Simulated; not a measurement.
# CsGeI3: the cost of one run

Program: an electronic-structure code. Level of theory: DFT PBE, scalar-relativistic, plane waves, PAW. These are calculated values, not measurements.

**1. Starting point**

Symmetry: R3m, No. 160, trigonal system. Conventional cell: a = 8.358 Å, b = 8.358 Å, c = 10.610 Å, α = 90.00°, β = 90.00°, γ = 120.00°. Cs (site symmetry 3m) is surrounded by 12 I at 4.18 to 4.31 Å. Ge (site symmetry 3m) has 3 I at 2.75 Å as nearest neighbours. I (site symmetry m) is surrounded by 1 Ge at 2.75 Å.

Structure file:

```xyz
5
Lattice="4.1791 2.4128 3.5366 -4.1791 2.4128 3.5366 0.0000 -4.8256 3.5366" Properties=species:S:1:pos:R:3 pbc="T T T"
Cs    0.0000    0.0000    0.1061
Ge    0.0000    0.0000    5.7232
I    -2.0553    1.1866    7.1178
I     0.0000   -2.3733    7.1178
I     2.0553    1.1866    7.1178
```

The structure comes from the Crystallography Open Database.

**2. Ground state at the listed geometry**

The input, input.yaml:

```yaml
crystal:
  lattice:
    - [4.1791, 2.41280451, 3.5366]
    - [-4.1791, 2.41280451, 3.5366]
    - [0.0, -4.8256090199, 3.5366]
  atoms:
    - { symbol: Cs, position: [0.01, 0.01, 0.01] }
    - { symbol: Ge, position: [0.53943, 0.53943, 0.53943] }
    - { symbol: I, position: [0.50693, 0.99874, 0.50693] }
    - { symbol: I, position: [0.50693, 0.50693, 0.99874] }
    - { symbol: I, position: [0.99874, 0.50693, 0.50693] }
basis:
  ecutwfc: 420
  fft_grid_basis: typed
kpoints:
  mp_grid: { grid: [6, 6, 6] }
hamiltonian:
  xc: pbe
  pseudopotentials: { kind: paw }
scf:
  occupations: { method: gaussian, width: 0.05 }
output:
  forces: true
  stress: true
  eigenvalues: true
  bader: true
  write_density: true
  volumetric_format: npy
  elf: true
```

The run is started by

```console
$ dft run input.yaml --threads 2 --pin off --max-ram 4096MiB --backend cpu --events-out ev --progress --plain --runs-dir out
```

Q: Estimate wall time and peak memory on 2 threads of Arm Neoverse N1, shared host.

About 54 s, with a peak of 0.55 GiB.
